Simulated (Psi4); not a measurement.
# CaBr (SMILES [Ca][Br]): UMP2/6-311G(d,p) (density fitting, density fitting for correlation, sweep point 6)

Aim: the energy change on altering one bond length of CaBr at UMP2/6-311G** (density fitting, density fitting for correlation, sweep point 6), from 2 runs. 

The results are computed with Psi4 1.11.

4 further runs of the same task are left out: 4 for a known fault of the program.

## (1) Starting point

CaBr has 2 atoms, charge 0, and is taken as a doublet. As SMILES, `[Ca][Br]`. Geometry: a GFN2-xTB relaxation, a rough one for these elements and not checked as a minimum.

Bond lengths: Ca1–Br2 2.633 Å.

## (2) A single-point energy at UMP2/6-311G(d,p) (density fitting, density fitting for correlation, sweep point 6)

The input, job.in:

```
memory 1600 MB

molecule {
  0 2
  Ca     0.000000     0.000000     0.000000
  Br     0.000000     0.000000     2.632710
  units angstrom
  symmetry c1
}

set {
  basis           6-311G**
  reference       uhf
  puream          true
  scf_type        df
  num_frozen_docc 14
  maxiter         150
}

energy("mp2")
print_variables()
```

The run is started by

```sh
$ psi4 -n 1 job.in job.out
```

job.out:

```text
[...]
  Running in c1 symmetry.
[...]
  Nuclear repulsion =  140.700664892449225
[...]
  Multiplicity = 2
[...]
  Nalpha       = 28
  Nbeta        = 27
[...]
    Number of basis functions: 83
[...]
   @DF-UHF iter   1: -3248.83046458894751   -2.10193e+00   2.18068e-02 DIIS/ADIIS
[...]
   @DF-UHF iter  12: -3249.21084955839478   -2.86491e-11   9.92037e-09 DIIS
[...]
   @S^2 Observed:                7.505567036E-01
[...]
    Orbital Energies [Eh]
    ---------------------
    Alpha Occupied:
       1A   -489.952731     2A   -149.381691     3A    -65.087737
       4A    -58.446925     5A    -58.446669     6A    -58.446669
       7A    -16.838760     8A    -13.649278     9A    -13.649014
      10A    -13.649014    11A     -9.768353    12A     -7.378227
      13A     -7.376290    14A     -7.376290    15A     -3.115561
      16A     -3.115008    17A     -3.115008    18A     -3.113682
      19A     -3.113682    20A     -2.268043    21A     -1.368122
      22A     -1.366590    23A     -1.366590    24A     -0.932756
      25A     -0.407752    26A     -0.376116    27A     -0.376116
      28A     -0.225956
    Alpha Virtual:
[...]
  @DF-UHF Final Energy: -3249.21084955839478
   => Energetics <=
    Nuclear Repulsion Energy =            140.7006648924492254
    One-Electron Energy =               -4792.6714803045615554
    Two-Electron Energy =                1402.7599658537178584
    Total Energy =                      -3249.2108495583947843
  UHF NO Occupations:
  HONO-2 :   26  A 1.9999324
  HONO-1 :   27  A 1.9999029
[...]
 Multipole Moments:
 ------------------------------------------------------------------------------------
     Multipole            Electronic (a.u.)      Nuclear  (a.u.)        Total (a.u.)
 ------------------------------------------------------------------------------------
 L = 1.  Multiply by 2.5417464519 to convert [e a0] to [Debye]
 Dipole X            :         -0.0000032            0.0000000           -0.0000032
 Dipole Y            :         -0.0000012            0.0000000           -0.0000012
 Dipole Z            :          5.6820256           -7.5193439           -1.8373183
 Magnitude           :                                                    1.8373183
[...]
```

Wall time 1.8 s (1 thread of AMD EPYC 9R45 (Zen 5), shared host); peak memory 0.22 GiB.

## (3) The distorted shape, same level

The input, calc.in:

```
memory 1.6 GB

molecule molecule1 {
  0 2
  Ca     0.000000     0.000000    -2.106190
  Br     0.000000     0.000000     2.632710
  symmetry c1
}

set basis 6-311G**
set reference uhf
set puream true
set scf_type df
set num_frozen_docc 14
set maxiter 150

E = energy("mp2")
```

The run is started by

```sh
$ psi4 calc.in calc.out -n 1
```

calc.out:

```text
[...]
  Running in c1 symmetry.
[...]
  Nuclear repulsion =   78.166673166557644
[...]
  Multiplicity = 2
[...]
  Nalpha       = 28
  Nbeta        = 27
[...]
    Number of basis functions: 83
[...]
   @DF-UHF iter   1: -3248.71227371857049   -2.13731e+00   2.19018e-02 DIIS/ADIIS
[...]
   @DF-UHF iter  16: -3249.11541798970848   -1.50067e-11   7.16363e-09 DIIS
[...]
   @S^2 Observed:                7.509470955E-01
[...]
    Orbital Energies [Eh]
    ---------------------
    Alpha Occupied:
       1A   -489.847400     2A   -149.490964     3A    -64.981041
       4A    -58.340600     5A    -58.340064     6A    -58.340064
       7A    -16.948159     8A    -13.757627     9A    -13.757625
      10A    -13.757625    11A     -9.660317    12A     -7.270240
      13A     -7.268183    14A     -7.268183    15A     -3.007963
      16A     -3.007290    17A     -3.007290    18A     -3.005281
      19A     -3.005281    20A     -2.371950    21A     -1.466675
      22A     -1.466675    23A     -1.465464    24A     -0.813516
      25A     -0.304774    26A     -0.266262    27A     -0.265158
      28A     -0.265158
    Alpha Virtual:
[...]
  @DF-UHF Final Energy: -3249.11541798970848
   => Energetics <=
    Nuclear Repulsion Energy =             78.1666731665576435
    One-Electron Energy =               -4669.4252020100666414
    Two-Electron Energy =                1342.1431108538010903
    Total Energy =                      -3249.1154179897084759
  UHF NO Occupations:
  HONO-2 :   26  A 1.9999579
  HONO-1 :   27  A 1.9996432
[...]
 Multipole Moments:
 ------------------------------------------------------------------------------------
     Multipole            Electronic (a.u.)      Nuclear  (a.u.)        Total (a.u.)
 ------------------------------------------------------------------------------------
 L = 1.  Multiply by 2.5417464519 to convert [e a0] to [Debye]
 Dipole X            :         -0.0000000            0.0000000           -0.0000000
 Dipole Y            :         -0.0000000            0.0000000           -0.0000000
 Dipole Z            :          6.4665498          -13.5348818           -7.0683320
 Magnitude           :                                                    7.0683320
[...]
```

It took 1.8 s on 1 thread of AMD EPYC 9R45 (Zen 5), shared host; peak memory 0.22 GiB.

## (4) Outcome

Level: UMP2/6-311G** (density fitting, density fitting for correlation, sweep point 6), 14 core orbitals frozen.

```
                                                                   quantity           value
                                                  first shape: total energy  -3249.67210 Eh
    first shape: HOMO energy (Hartree–Fock orbitals) (highest over α and β)        -6.15 eV
     first shape: LUMO energy (Hartree–Fock orbitals) (lowest over α and β)        -0.13 eV
                  first shape: correlation energy (14 core orbitals frozen)      -461.2 mEh
                             first shape: ⟨S²⟩ of the reference determinant           0.751
                                              distorted shape: total energy  -3249.57010 Eh
distorted shape: HOMO energy (Hartree–Fock orbitals) (highest over α and β)        -7.09 eV
 distorted shape: LUMO energy (Hartree–Fock orbitals) (lowest over α and β)        -1.87 eV
              distorted shape: correlation energy (14 core orbitals frozen)      -454.7 mEh
                         distorted shape: ⟨S²⟩ of the reference determinant           0.751
        energy change with the Ca1–Br2 bond stretched from 2.633 to 4.739 Å        2.775 eV
```

With the Ca1–Br2 bond stretched from 2.633 to 4.739 Å the energy rises by 2.78 eV (268 kJ/mol). The first shape isn't relaxed at this level, so the change isn't measured from a minimum.
